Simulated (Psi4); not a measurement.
**CHFGaN (SMILES N#[C][GaH][F]) at HSE06/cc-pVDZ**

Aim: the vertical ionisation energy of CHFGaN at HSE06/cc-pVDZ, from 2 runs. 

The results are computed with Psi4 1.11.

## (1) Starting point

CHFGaN has 5 atoms, charge 0, and is taken as a singlet. As SMILES, `N#[C][GaH][F]`. Geometry: relaxed at PBE0-D4/def2-TZVP.

Bond lengths: N1–C2 1.152 Å, C2–Ga3 1.931 Å, Ga3–F4 1.741 Å, Ga3–H5 1.539 Å. Angles: N1–C2–Ga3 177.5°, C2–Ga3–F4 112.3°, C2–Ga3–H5 127.5°, F4–Ga3–H5 120.2°.

## (2) Energy and forces at HSE06/cc-pVDZ

File chfgan.py:

```python
import psi4

psi4.set_memory(2200000000)
psi4.set_num_threads(1)
psi4.set_output_file('psi4.out', False)

m = psi4.geometry("""
0 1
N      1.214000    -1.657200     1.266000
C      0.641000    -0.864700     0.656300
Ga    -0.259700     0.519000    -0.345500
F     -1.724700    -0.053500    -1.092600
H      0.179200     1.982700    -0.525600
units angstrom
symmetry c1
no_reorient
no_com
""")

psi4.set_options({
    'reference': 'rks',
    'puream': True,
    'e_convergence': 1e-09,
    'd_convergence': 1e-08,
    'scf_type': 'pk',
    'dft_radial_points': 99,
    'dft_spherical_points': 590,
})

energy_value = psi4.gradient('hse06/cc-pVDZ')
print('gradient / Eh bohr^-1')
print(energy_value.np.round(6))
```

The run is started by

```sh
$ python chfgan.py
```

psi4.out:

```text
[...]
  Running in c1 symmetry.
[...]
  Nuclear repulsion =  224.030503645129642
[...]
  Multiplicity = 1
[...]
  Nalpha       = 27
  Nbeta        = 27
[...]
    Number of basis functions: 74
[...]
   @RKS iter   1: -2117.07776161854463   -3.53253e+00   1.45026e-02 ADIIS/DIIS
[...]
   @RKS iter  12: -2117.70558496985905   -5.00222e-12   1.95986e-09 DIIS
[...]
    Orbital Energies [Eh]
    ---------------------
    Doubly Occupied:
       1A   -373.002746     2A    -46.139263     3A    -40.848635
       4A    -40.844519     5A    -40.844091     6A    -24.745546
       7A    -14.401061     8A    -10.257029     9A     -5.635800
      10A     -3.905481    11A     -3.896615    12A     -3.894565
      13A     -1.168122    14A     -0.932803    15A     -0.922304
      16A     -0.921679    17A     -0.919137    18A     -0.916471
      19A     -0.910345    20A     -0.549824    21A     -0.450719
      22A     -0.412685    23A     -0.402715    24A     -0.385420
      25A     -0.358925    26A     -0.355519    27A     -0.351356
[...]
  @RKS Final Energy: -2117.70558496985905
   => Energetics <=
    Nuclear Repulsion Energy =            224.0305036451296417
    One-Electron Energy =               -3393.8580833357195843
    Two-Electron Energy =                1126.7902505975150689
    DFT Exchange-Correlation Energy =     -74.6682558767840874
    Empirical Dispersion Energy =           0.0000000000000000
    VV10 Nonlocal Energy =                  0.0000000000000000
    Total Energy =                      -2117.7055849698590464
[...]
 Multipole Moments:
 ------------------------------------------------------------------------------------
     Multipole            Electronic (a.u.)      Nuclear  (a.u.)        Total (a.u.)
 ------------------------------------------------------------------------------------
 L = 1.  Multiply by 2.5417464519 to convert [e a0] to [Debye]
 Dipole X            :         20.9680465          -20.8810957            0.0869507
 Dipole Y            :         -0.3290051            1.5148045            1.1857994
 Dipole Z            :         15.3119291          -15.6274681           -0.3155390
 Magnitude           :                                                    1.2301404
[...]
  -Total Gradient:
     Atom            X                  Y                   Z
    ------   -----------------  -----------------  -----------------
       1       -0.013419444020     0.018778629888    -0.014349532503
       2        0.012550149079    -0.017964526433     0.013546531705
       3       -0.007124871279    -0.002723558454    -0.003652331934
       4        0.008266766900     0.002945729103     0.004304261368
       5       -0.000352343121    -0.001136175726     0.000131860122
[...]
```

Standard output:

```text
gradient / Eh bohr^-1
[[-0.013419  0.018779 -0.01435 ]
 [ 0.01255  -0.017965  0.013547]
 [-0.007125 -0.002724 -0.003652]
 [ 0.008267  0.002946  0.004304]
 [-0.000352 -0.001136  0.000132]]
```

It took 68 s on 1 thread of Intel Xeon 6975P-C (Granite Rapids), shared host; peak memory 1 GiB.

## (3) The doublet cation at the same level

File calc.inp:

```
memory 2200 mb

molecule {
  1 2
  N      1.214000    -1.657200     1.266000
  C      0.641000    -0.864700     0.656300
  Ga    -0.259700     0.519000    -0.345500
  F     -1.724700    -0.053500    -1.092600
  H      0.179200     1.982700    -0.525600
  units angstrom
  symmetry c1
  no_reorient
  no_com
}

set basis cc-pVDZ
set reference uks
set puream true
set e_convergence 1e-09
set d_convergence 1e-08
set scf_type pk
set dft_radial_points 99
set dft_spherical_points 590
set maxiter 100

energy_value, wavefunction = gradient("hse06", return_wfn=True)
oeprop(wavefunction, "MAYER_INDICES", "DIPOLE", "WIBERG_LOWDIN_INDICES", title="HSE06")
print_variables()
```

The run is started by

```sh
$ psi4 -n 1 calc.inp calc.out
```

calc.out:

```text
[...]
  Running in c1 symmetry.
[...]
  Nuclear repulsion =  224.030503645129642
[...]
  Multiplicity = 2
[...]
  Nalpha       = 27
  Nbeta        = 26
[...]
    Number of basis functions: 74
[...]
   @UKS iter   1: -2116.49434699165477   -2.94911e+00   1.64664e-02 DIIS/ADIIS
[...]
   @UKS iter  26: -2117.25416521539273    1.81899e-12   2.28823e-09 DIIS
[...]
   @S^2 Observed:                7.673583959E-01
[...]
    Orbital Energies [Eh]
    ---------------------
    Alpha Occupied:
       1A   -373.267634     2A    -46.403448     3A    -41.112119
       4A    -41.109333     5A    -41.108744     6A    -25.005546
       7A    -14.708297     8A    -10.553024     9A     -5.898460
      10A     -4.165700    11A     -4.160043    12A     -4.158882
      13A     -1.420744    14A     -1.225280    15A     -1.185772
      16A     -1.182135    17A     -1.181573    18A     -1.180746
      19A     -1.172439    20A     -0.815465    21A     -0.715485
      22A     -0.673585    23A     -0.666788    24A     -0.643938
      25A     -0.635458    26A     -0.629937    27A     -0.624909
    Alpha Virtual:
[...]
  @UKS Final Energy: -2117.25416521539273
   => Energetics <=
    Nuclear Repulsion Energy =            224.0305036451296417
    One-Electron Energy =               -3379.5884284739577197
    Two-Electron Energy =                1112.6628592277729695
    DFT Exchange-Correlation Energy =     -74.3590996143375804
    Empirical Dispersion Energy =           0.0000000000000000
    VV10 Nonlocal Energy =                  0.0000000000000000
    Total Energy =                      -2117.2541652153927316
[...]
  -Total Gradient:
     Atom            X                  Y                   Z
    ------   -----------------  -----------------  -----------------
       1       -0.022729651817     0.038560325080    -0.026412675277
       2        0.011575898940    -0.035965080984     0.018551967752
       3        0.016134124686     0.013832328114     0.005874794190
       4        0.002296925712    -0.002263960044     0.002159265644
       5       -0.007356564267    -0.014275276269    -0.000188585313
[...]
 Multipole Moments:
 ------------------------------------------------------------------------------------
     Multipole            Electronic (a.u.)      Nuclear  (a.u.)        Total (a.u.)
 ------------------------------------------------------------------------------------
 L = 1.  Multiply by 2.5417464519 to convert [e a0] to [Debye]
 Dipole X            :         21.4817157          -20.8810957            0.6006200
 Dipole Y            :         -0.5202164            1.5148045            0.9945881
 Dipole Z            :         15.6601265          -15.6274681            0.0326583
 Magnitude           :                                                    1.1623323
[...]
```

Run time: 90 s. Hardware: 1 thread of Intel Xeon 6975P-C (Granite Rapids), shared host; peak memory 1 GiB.

## (4) Outcome

At HSE06/cc-pVDZ:

| quantity | value |
| --- | --- |
| singlet CHFGaN: total energy | -2117.70558 Eh |
| singlet CHFGaN: dipole moment | 3.13 D |
| singlet CHFGaN: HOMO energy | -9.56 eV |
| singlet CHFGaN: LUMO energy | -2.83 eV |
| singlet CHFGaN: HOMO–LUMO gap | 6.73 eV |
| singlet CHFGaN: largest force on an atom | 1.398 eV/Å |
| doublet cation: total energy | -2117.25417 Eh |
| doublet cation: HOMO energy (highest over α and β) | -16.15 eV |
| doublet cation: LUMO energy (lowest over α and β) | -14.99 eV |
| doublet cation: ⟨S²⟩ | 0.767 |
| doublet cation: largest force on an atom | 2.673 eV/Å |
| vertical ionisation energy (to the doublet cation) | 12.284 eV |

**Reading.** Removing an electron at fixed nuclei costs 12.28 eV (1185 kJ/mol). The largest force (singlet CHFGaN) is 1.40 eV/Å: the shape isn't a stationary point for this species at this level. The negative HOMO energy of the first species, 9.56 eV, lies 2.72 eV below that difference.
